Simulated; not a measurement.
**Hf: one candidate structure**

Where does Hf go from the start given, alpha-boron type (R-3m, No. 166)?

Program: an electronic-structure code. Level of theory: DFT PBEsol, scalar-relativistic, plane waves, PAW. These are calculated values, not measurements.

## (1) The structure to begin with

The structure is trigonal, space group R-3m (No. 166). Conventional cell: a = 7.275 Å, b = 7.275 Å, c = 18.611 Å, α = 90.00°, β = 90.00°, γ = 120.00°. Hf (site symmetry m) has 6 Hf at 2.47 to 2.67 Å as nearest neighbours. Hf (site symmetry m) has 7 Hf at 2.64 to 2.98 Å as nearest neighbours.

As a file:

```
Hf
1.0
     3.63758    2.10016    6.20354
    -3.63758    2.10016    6.20354
     0.00000   -4.20032    6.20354
Hf
12
Direct
  0.01019 0.65361 0.01019
  0.01019 0.01019 0.65361
  0.65361 0.01019 0.01019
  0.98981 0.34639 0.98981
  0.34639 0.98981 0.98981
  0.98981 0.98981 0.34639
  0.22118 0.63060 0.22118
  0.22118 0.22118 0.63060
  0.63060 0.22118 0.22118
  0.77882 0.36940 0.77882
  0.36940 0.77882 0.77882
  0.77882 0.77882 0.36940
```

## (2) Probe: one point at the start

input.yaml reads:

```yaml
crystal:
  lattice:
    - [3.6375813504, 2.1001585719, 6.2035390991]
    - [-3.6375813504, 2.1001585719, 6.2035390991]
    - [0.0, -4.2003171436, 6.2035390991]
  atoms:
    - { symbol: Hf, position: [0.01019, 0.65361, 0.01019] }
    - { symbol: Hf, position: [0.01019, 0.01019, 0.65361] }
    - { symbol: Hf, position: [0.65361, 0.01019, 0.01019] }
    - { symbol: Hf, position: [0.98981, 0.34639, 0.98981] }
    - { symbol: Hf, position: [0.34639, 0.98981, 0.98981] }
    - { symbol: Hf, position: [0.98981, 0.98981, 0.34639] }
    - { symbol: Hf, position: [0.22118, 0.6306, 0.22118] }
    - { symbol: Hf, position: [0.22118, 0.22118, 0.6306] }
    - { symbol: Hf, position: [0.6306, 0.22118, 0.22118] }
    - { symbol: Hf, position: [0.77882, 0.3694, 0.77882] }
    - { symbol: Hf, position: [0.3694, 0.77882, 0.77882] }
    - { symbol: Hf, position: [0.77882, 0.77882, 0.3694] }
basis:
  ecutwfc: 420
kpoints:
  mp_grid: { grid: [3, 3, 3] }
hamiltonian:
  xc: pbesol
scf:
  occupations: { method: gaussian, width: 0.1 }
  lower_state_search: "off"
output:
  forces: true
  stress: true
  eigenvalues: true
```

What it wrote, cut to the lines that bear on the results:

```text
[...]
SCF converged after 9 iterations
Free energy (F): -187150.990871 eV
[...]
E sigma→0 (E₀):  -187150.951409 eV
Entropy (-TS):   -0.078923 eV (-6.577 meV/atom)
Fermi energy:    17.504372 eV
[...]
--- Forces (eV/Å), atoms counted from 1 ---
  atom   1  Hf     2.27346338    -1.31258470    -0.80388149
  atom   2  Hf    -0.00000000     2.62516939    -0.80388149
  atom   3  Hf    -2.27346338    -1.31258470    -0.80388149
  atom   4  Hf    -2.27346338     1.31258470     0.80388149
  atom   5  Hf     2.27346338     1.31258470     0.80388149
  atom   6  Hf    -0.00000000    -2.62516939     0.80388149
  atom   7  Hf     3.10949632    -1.79526854     1.21975506
  atom   8  Hf     0.00000000     3.59053708     1.21975506
[...]
--- Stress (GPa, compression-positive) ---
       21.811946       0.000000       0.000000
        0.000000      21.811946       0.000000
       -0.000000       0.000000      30.860743
  P = ⅓ Tr σ = 24.8282 GPa (248.282 kbar)
--- Band table (eV; the first three rows and the last of 6) ---
[...]
```

It took 5.9 s on 4 threads of an Arm CPU, shared host; peak memory 1.3 GiB.

From the probe: pressure 24.8 GPa, largest force 3.79 eV/Å, gap on this mesh none (metal). With stress or forces this large, a rough relaxation on a coarse mesh goes ahead of the careful one.

## (3) Rough relaxation on the coarse mesh

Changes to input.yaml since step 2:

```diff
@@ -31 +31,6 @@
   eigenvalues: true
+relax:
+  adjacent_minimum: "off"
+  f_tol: 0.04
+  max_steps: 70
+  cell: { stress_tol: 0.4 }
```

What it wrote:

```text
Warning: RAYON_NUM_THREADS=4 ignored (pool sized by the plan → 4); use --threads N
Engine: dft, aarch64-unknown-linux-gnu
Pseudopotentials: kind: paw
Pseudopotential: Hf, paw, valence charge 26, recommended cutoff 420 eV (normal), Hf.paw
Functional definition: PBEsol
  exchange = pbesol_x
  correlation = pbesol_c
Crystal: 12 atoms, lattice volume = 284.352 Å³
Basis set: ecut = 420 eV, 5577 PW (Γ), exchange–correlation on 108×108×108 points (8 copies of the dense FFT grid, shifted against one another)
Bands: 188, of which v1, the nominal top of the filled ones, is band 156 counted from 1 (155 counted from 0)
Symmetry: 12 space group operations
Space group: R-3m (ITA 166), of the structure as read, at distance tolerance 6.6e-5 Å
k-points: 6 of 27
Non-local potential: Hf, projectors of the file, l = 0: 3, l = 1: 2, l = 2: 2, l = 3: 3
PAW form: soft (Blöchl's): semilocal exchange-correlation on the pseudo side does not see the compensation charge
PAW frozen core: Hf, regenerated for the run's functional, and the local potential with it (the file was generated under x = pbe(κ = 0.804, μ = 0.2195149727645171), c = pbe(β = 0.06672455060314922))
PAW one-centre angular grid: Hf, 590 points (default); XC on 64 Gauss nodes
Initial density: superposition of atomic densities (neutral atoms: chi_scale 0, normalization atom), corrected by the library's trained network
Initial wavefunctions: pseudopotential atomic-orbital guess
Functional: x = pbesol(κ = 0.804, μ = 0.12345679012345678), c = pbesol(β = 0.046)
SCF iter   1: F=—  HF=-187151.155373 eV  |F-HF|=—  |Δ(HF+E_count)|=         —  Δρ=1.05e-2  dr2=1.16e0  ethr=1.77e-3  ⟨swp⟩=6.0  Hψ=3426  notcnv=0  defer=29
preconditioner: auto → LDOS  [metal: Δε(μ)=0.027 eV  Ē_g=16.755 eV  σ=0.100 eV  W_gap=0.15  n_scr=112 (ndim 8)  ℏωp=37.4 eV  f_vac=0.106  D(μ)=15.71/eV (n_scr^D=168)  β→1.0]
SCF iter   2: F=—  HF=-187151.058933 eV  |F-HF|=—  |Δ(HF+E_count)|=   9.64e-2  Δρ=7.02e-3  dr2=3.67e-1  ethr=3.72e-4  ⟨swp⟩=2.3  Hψ=1604  notcnv=0  defer=139
SCF iter   3: F=—  HF=-187151.002710 eV  |F-HF|=—  |Δ(HF+E_count)|=   5.62e-2  Δρ=2.65e-3  dr2=5.46e-2  ethr=1.18e-4  ⟨swp⟩=2.0  Hψ=1902  notcnv=0  defer=139
SCF iter   4: F=—  HF=-187150.991466 eV  |F-HF|=—  |Δ(HF+E_count)|=   1.12e-2  Δρ=7.85e-4  dr2=4.86e-3  ethr=1.75e-5  ⟨swp⟩=2.0  Hψ=1774  notcnv=0  defer=139
SCF iter   5: F=—  HF=-187150.991161 eV  |F-HF|=—  |Δ(HF+E_count)|=   3.05e-4  Δρ=2.44e-4  dr2=1.55e-4  ethr=1.56e-6  ⟨swp⟩=2.5  Hψ=1710  notcnv=0  defer=139
SCF iter   6: F=—  HF=-187150.991132 eV  |F-HF|=—  |Δ(HF+E_count)|=   2.89e-5  Δρ=8.46e-5  dr2=1.72e-5  ethr=4.98e-8  ⟨swp⟩=4.0  Hψ=2029  notcnv=0  defer=139
SCF iter   7: F=—  HF=-187150.990872 eV  |F-HF|=—  |Δ(HF+E_count)|=   2.60e-4  Δρ=4.29e-5  dr2=9.86e-6  ethr=5.51e-9  ⟨swp⟩=2.7  Hψ=2102  notcnv=0  defer=139
SCF iter   8: F=—  HF=-187150.990871 eV  |F-HF|=—  |Δ(HF+E_count)|=   8.26e-7  Δρ=1.12e-5  dr2=3.93e-7  ethr=3.16e-9  ⟨swp⟩=2.5  Hψ=1909  notcnv=0  defer=139
SCF iter   9: F=-187150.990871 eV  HF=-187150.990871 eV  |F-HF|=9.72e-9  |Δ(HF+E_count)|=   6.16e-8  Δρ=2.94e-6  dr2=2.28e-8  ethr=3.21e-11  ⟨swp⟩=16.8  Hψ=7188  notcnv=0
SCF 1 converged in 9 iterations: F = -187150.990871 eV  dr2 = 2.28e-8
relax step   1: F+E_penalty+E_count = -187150.99087089 eV  Δ(F+E_penalty+E_count) = +0.000e0 eV  max|allowed force component| = 3.591e0 eV/Å  Δτ_max = 0.0000 Å  P = +24.828 GPa  Ω = 284.352 Å³  (9 SCF iters, dr2 threshold 1.00e-7 eV, accepted)
[... from here on, the SCF cycles and remarks between the steps are left out ...]
relax step   2: F+E_penalty+E_count = -187156.53663850 eV  Δ(F+E_penalty+E_count) = -5.546e0 eV  max|allowed force component| = 1.292e0 eV/Å  Δτ_max = 0.1233 Å  P = +8.333 GPa  Ω = 315.229 Å³  energy of the carried Pulay correction = -1.323e-2 eV  (9 SCF iters, dr2 threshold 1.20e-6 eV, accepted)
relax step   3: F+E_penalty+E_count = -187158.42926181 eV  Δ(F+E_penalty+E_count) = -1.893e0 eV  max|allowed force component| = 9.736e-1 eV/Å  Δτ_max = 0.1037 Å  P = +3.568 GPa  Ω = 328.273 Å³  energy of the carried Pulay correction = -1.841e-2 eV  (9 SCF iters, dr2 threshold 1.20e-6 eV, accepted)
relax step   4: F+E_penalty+E_count = -187159.78018892 eV  Δ(F+E_penalty+E_count) = -1.351e0 eV  max|allowed force component| = 5.745e-1 eV/Å  Δτ_max = 0.1461 Å  P = +2.186 GPa  Ω = 326.610 Å³  energy of the carried Pulay correction = -1.777e-2 eV  (9 SCF iters, dr2 threshold 1.20e-6 eV, accepted)
relax step   5: F+E_penalty+E_count = -187160.42515343 eV  Δ(F+E_penalty+E_count) = -6.450e-1 eV  max|allowed force component| = 2.430e-1 eV/Å  Δτ_max = 0.1441 Å  P = +0.688 GPa  Ω = 326.516 Å³  energy of the carried Pulay correction = -1.773e-2 eV  (8 SCF iters, dr2 threshold 1.20e-6 eV, accepted)
relax step   6: F+E_penalty+E_count = -187160.53109418 eV  Δ(F+E_penalty+E_count) = -1.059e-1 eV  max|allowed force component| = 2.040e-1 eV/Å  Δτ_max = 0.0805 Å  P = +0.079 GPa  Ω = 325.425 Å³  energy of the carried Pulay correction = -1.730e-2 eV  (8 SCF iters, dr2 threshold 1.20e-6 eV, accepted)
relax step   7: F+E_penalty+E_count = -187160.84934587 eV  Δ(F+E_penalty+E_count) = -3.183e-1 eV  max|allowed force component| = 3.771e-1 eV/Å  Δτ_max = 0.2000 Å  P = -0.383 GPa  Ω = 324.912 Å³  energy of the carried Pulay correction = -1.710e-2 eV  (8 SCF iters, dr2 threshold 1.20e-6 eV, accepted)
relax step   8: F+E_penalty+E_count = -187161.21537353 eV  Δ(F+E_penalty+E_count) = -3.660e-1 eV  max|allowed force component| = 1.421e-1 eV/Å  Δτ_max = 0.2000 Å  P = +0.667 GPa  Ω = 321.591 Å³  energy of the carried Pulay correction = -1.578e-2 eV  (8 SCF iters, dr2 threshold 1.20e-6 eV, accepted)
relax step   9: F+E_penalty+E_count = -187161.27148418 eV  Δ(F+E_penalty+E_count) = -5.611e-2 eV  max|allowed force component| = 1.721e-1 eV/Å  Δτ_max = 0.0574 Å  P = -0.334 GPa  Ω = 326.019 Å³  energy of the carried Pulay correction = -1.753e-2 eV  (7 SCF iters, dr2 threshold 1.20e-6 eV, accepted)
relax step  10: F+E_penalty+E_count = -187161.28466751 eV  Δ(F+E_penalty+E_count) = -1.318e-2 eV  max|allowed force component| = 9.626e-2 eV/Å  Δτ_max = 0.0275 Å  P = +0.053 GPa  Ω = 326.306 Å³  energy of the carried Pulay correction = -1.765e-2 eV  (7 SCF iters, dr2 threshold 1.20e-6 eV, accepted)
relax step  11: F+E_penalty+E_count = -187161.29139803 eV  Δ(F+E_penalty+E_count) = -6.731e-3 eV  max|allowed force component| = 9.307e-3 eV/Å  Δτ_max = 0.0223 Å  P = -0.104 GPa  Ω = 326.086 Å³  energy of the carried Pulay correction = -1.756e-2 eV  (6 SCF iters, dr2 threshold 5.79e-7 eV, accepted)
relax step  12: F+E_penalty+E_count = -187161.33301837 eV  Δ(F+E_penalty+E_count) = -4.162e-2 eV  max|allowed force component| = 9.149e-3 eV/Å  Δτ_max = 0.0000 Å  P = +0.077 GPa  Ω = 326.086 Å³  stress off target by 4.01e-1 GPa  SCF on the basis re-selected at this cell (its energy is not comparable with the rows above)  (6 SCF iters)
relax step  13: F+E_penalty+E_count = -187161.33750610 eV  Δ(F+E_penalty+E_count) = -4.488e-3 eV  max|allowed force component| = 1.785e-2 eV/Å  Δτ_max = 0.0134 Å  P = +0.037 GPa  Ω = 326.263 Å³  energy of the carried Pulay correction = -2.499e-5 eV  (6 SCF iters, dr2 threshold 4.03e-7 eV, accepted)
relax step  14: F+E_penalty+E_count = -187161.33753564 eV  Δ(F+E_penalty+E_count) = -2.953e-5 eV  max|allowed force component| = 1.791e-2 eV/Å  Δτ_max = 0.0000 Å  P = +0.037 GPa  Ω = 326.263 Å³  stress off target by 5.78e-2 GPa  SCF on the basis re-selected at this cell (its energy is not comparable with the rows above)  (4 SCF iters)
basis re-selected at this cell: Δ(F+E_penalty+E_count) = -2.953e-5 eV, ΔP = -0.000 GPa vs the last step (what re-selecting the basis moved, of the pressure what is left beyond the Pulay correction that the steps carried, after the strain that the cell walked since its last selection, with what the two solves' SCF thresholds leave and, on support functions, any second-order correction that the steps lacked; it is no measure of the basis error at this ecutwfc). This SCF's stress stands 5.78e-2 GPa from its target on what of the cell is left free (relax.cell.stress_tol is 4.00e-1 GPa) and its largest allowed force component is 1.79e-2 eV/Å (relax.f_tol is 4.00e-2 eV/Å): within both
SCF converged after 4 iterations
Free energy (F): -187161.337536 eV
Harris-Foulkes:  -187161.337536 eV  (|F-HF|=6.46e-9)
Internal energy: -187161.253732 eV  (E = F + TS)
E sigma→0 (E₀):  -187161.295634 eV
Entropy (-TS):   -0.083804 eV (-6.984 meV/atom)
Fermi energy:    15.257998 eV
--- Per-component energies (eV) ---
  E_band       = -945.667356
  E_kinetic    = 5123.054379
  E_local      = -76955.614355  (includes V_loc(G=0)·N_el)
  E_nonlocal   = -14860.115721
  E_hartree    = 35968.935659
  E_xc         = -3574.410661
  E_vxc        = -3192.761740  (∫ρ·V_xc dr)
  E_paw        = -81697.374696  (= ΣΔE_a)
  E_vpaw       = 17001.891504  (= ΣTr[D̂ρ^β])
  E_aug_tail   = -0.000016  (compensation charges beyond the density's cutoff)
  E_ewald      = -51180.741420
  E_core_change = 15.013099  (= ΣΔE_core)
  E_smearing   = -0.083804  (= −TS)
  E_closure    = 0.000000  (closes the sum)
  Σ components = -187161.337536   (vs F -187161.337536, Δ=0.00e0)
--- Forces (eV/Å), atoms counted from 1 ---
  atom   1  Hf    -0.00718489     0.00414820     0.00571127
  atom   2  Hf    -0.00000000    -0.00829639     0.00571127
  atom   3  Hf     0.00718489     0.00414820     0.00571127
  atom   4  Hf     0.00718489    -0.00414820    -0.00571127
  atom   5  Hf    -0.00718489    -0.00414820    -0.00571127
  atom   6  Hf     0.00000000     0.00829639    -0.00571127
  atom   7  Hf    -0.01550737     0.00895318     0.00537574
  atom   8  Hf     0.00000000    -0.01790637     0.00537574
  atom   9  Hf     0.01550737     0.00895318     0.00537574
  atom  10  Hf     0.01550737    -0.00895318    -0.00537574
  atom  11  Hf    -0.01550737    -0.00895318    -0.00537574
  atom  12  Hf    -0.00000000     0.01790637    -0.00537574
  max |Σ_I F_I| component: 1.39e-17 eV/Å
--- Stress (GPa, compression-positive) ---
        0.026554      -0.000000       0.000000
       -0.000000       0.026554       0.000000
        0.000000       0.000000       0.057754
  P = ⅓ Tr σ = 0.0370 GPa (0.370 kbar)
--- Band table (eV; the first three rows and the last of 6) ---
  k-point 0: bands = ["-46.5849", "-46.5483", "-46.5442", "-46.5442", "-46.5162", "-46.5162", "-46.3207", "-46.2595", "-46.2466", "-46.2466", "-46.2165", "-46.2165", "-15.6721", "-15.6621", "-15.6621", "-15.6295", "-15.6153", "-15.5262", "-15.5262", "-15.4500", "-15.4500", "-15.3970", "-15.3877", "-15.3877", "-15.3818", "-15.2706", "-15.2503", "-15.2503", "-15.1948", "-15.1189", "-15.0692", "-15.0184", "-15.0184", "-14.8911", "-14.8911", "-14.8899", "-14.8899", "-14.8667", "-14.8051", "-14.8051", "-14.7282", "-14.7282", "-14.7083", "-14.6379", "-14.6379", "-14.5233", "-14.5233", "-14.4623", "3.4243", "3.4293", "3.4293", "3.4300", "3.4300", "3.4302", "3.4418", "3.4420", "3.4432", "3.4432", "3.4440", "3.4440", "3.4507", "3.4559", "3.4559", "3.4583", "3.4593", "3.4593", "3.4630", "3.4631", "3.4635", "3.4635", "3.4682", "3.4682", "3.4735", "3.4735", "3.4755", "3.4755", "3.4757", "3.4811", "3.4828", "3.4828", "3.4833", "3.4834", "3.4892", "3.4892", "3.4952", "3.4987", "3.5077", "3.5077", "3.5095", "3.5095", "3.7055", "3.7151", "3.7151", "3.7162", "3.7177", "3.7177", "3.7177", "3.7265", "3.7286", "3.7286", "3.7307", "3.7334", "3.7334", "3.7381", "3.7387", "3.7387", "3.7417", "3.7417", "3.7459", "3.7486", "3.7502", "3.7571", "3.7571", "3.7623", "3.7623", "3.7742", "3.7742", "3.7744", "3.7750", "3.7750", "3.7760", "3.7799", "3.7799", "3.7831", "3.7831", "3.7879", "3.7960", "3.7960", "3.7972", "3.8074", "3.8074", "3.8293", "8.9691", "12.0549", "12.5058", "12.5644", "12.5838", "12.7695", "12.7695", "13.1223", "13.1223", "13.2025", "13.2025", "13.4280", "13.4280", "13.5891", "13.8499", "14.0026", "14.0026", "14.1624", "14.7376", "14.9564", "14.9564", "15.0623", "15.0623", "15.0980", "15.3007", "15.3007", "15.3010", "15.6046", "15.9034", "15.9034", "15.9578", "15.9859", "16.3841", "17.0290", "17.0290", "17.0982", "17.2272", "17.2272", "17.6664", "17.7501", "17.7501", "18.2210", "18.3883", "18.3883", "18.4479", "18.4479", "18.6699", "18.6699", "18.6992", "18.8298", "18.8298", "18.9386", "19.1824", "19.1824", "19.7553", "19.9683"]
[... 3 lines left out ...]
--- Relaxed structure (12 steps of the walk, 12 accepted, 2 SCFs on fresh bases) ---
  F+E_penalty+E_count = -187161.33753564 eV   max|allowed force component| = 1.791e-2 eV/Å   (the final SCF, on the basis selected at the relaxed cell)
  cell:  # Å, volume = 326.2634 Å³
    - [3.591969817661216, 2.073824741186938, 7.299822805650124]
    - [-3.591969817661216, 2.073824741186938, 7.299822805650124]
    - [-2.6258790427671004e-34, -4.147649482256203, 7.2998228056835535]
  atoms:
    - { symbol: Hf, position: [0.09295238978219922, 0.5070286095447792, 0.09295238978219911] }
    - { symbol: Hf, position: [0.09295238978219922, 0.09295238978219922, 0.5070286095447792] }
    - { symbol: Hf, position: [0.5070286095447792, 0.09295238978219922, 0.09295238978219911] }
    - { symbol: Hf, position: [0.9070476102178007, 0.49297139045522065, 0.907047610217801] }
    - { symbol: Hf, position: [0.49297139045522065, 0.9070476102178007, 0.907047610217801] }
    - { symbol: Hf, position: [0.907047610217801, 0.907047610217801, 0.4929713904552211] }
    - { symbol: Hf, position: [0.23414335926925472, 0.6289712000367269, 0.23414335926925484] }
    - { symbol: Hf, position: [0.23414335926925486, 0.23414335926925486, 0.6289712000367271] }
    - { symbol: Hf, position: [0.6289712000367269, 0.23414335926925472, 0.23414335926925484] }
    - { symbol: Hf, position: [0.7658566407307452, 0.3710287999632731, 0.7658566407307452] }
    - { symbol: Hf, position: [0.3710287999632731, 0.7658566407307452, 0.7658566407307452] }
    - { symbol: Hf, position: [0.7658566407307451, 0.7658566407307451, 0.37102879996327326] }
```

It took 1.7 min on 4 threads of an Arm CPU, shared host; peak memory 1.5 GiB.

The steps of the relaxation:

```csv
step,E - E(step 1) (eV/cell),largest force component (eV/Å),pressure (GPa),volume (Å³)
1,0.0000,3.5905,24.83,284.35
2,-5.5458,1.2922,8.33,315.23
3,-7.4384,0.9736,3.57,328.27
4,-8.7893,0.5745,2.19,326.61
5,-9.4343,0.2430,0.69,326.52
6,-9.5402,0.2040,0.08,325.43
7,-9.8585,0.3771,-0.38,324.91
8,-10.2245,0.1421,0.67,321.59
9,-10.2806,0.1721,-0.33,326.02
10,-10.2938,0.0963,0.05,326.31
11,-10.3005,0.0093,-0.10,326.09
12,-10.3421,0.0091,0.08,326.09
13,-10.3466,0.0179,0.04,326.26
14,-10.3467,0.0179,0.04,326.26
```

Step 1 is the start. Steps 12, 14 each repeat the geometry before them on a plane-wave basis chosen anew, so the energy can jump there without any move.

Lengths and angles in the start's conventional setting:

|  | before | after | change |
| --- | --- | --- | --- |
| a (Å) | 7.275 | 7.184 | -1.3 % |
| b (Å) | 7.275 | 7.184 | -1.3 % |
| c (Å) | 18.611 | 21.899 | +17.7 % |
| volume (Å³/atom) | 23.70 | 27.19 | +14.7 % |
| shortest distance (Å) | 2.472 | 2.836 | +14.7 % |
| space group (0.01 Å) | R-3m | R-3m | same |

Forces and stress were held to the start's 12 operations: a distortion of lower symmetry was not tested.

[end of part 1 of 2]
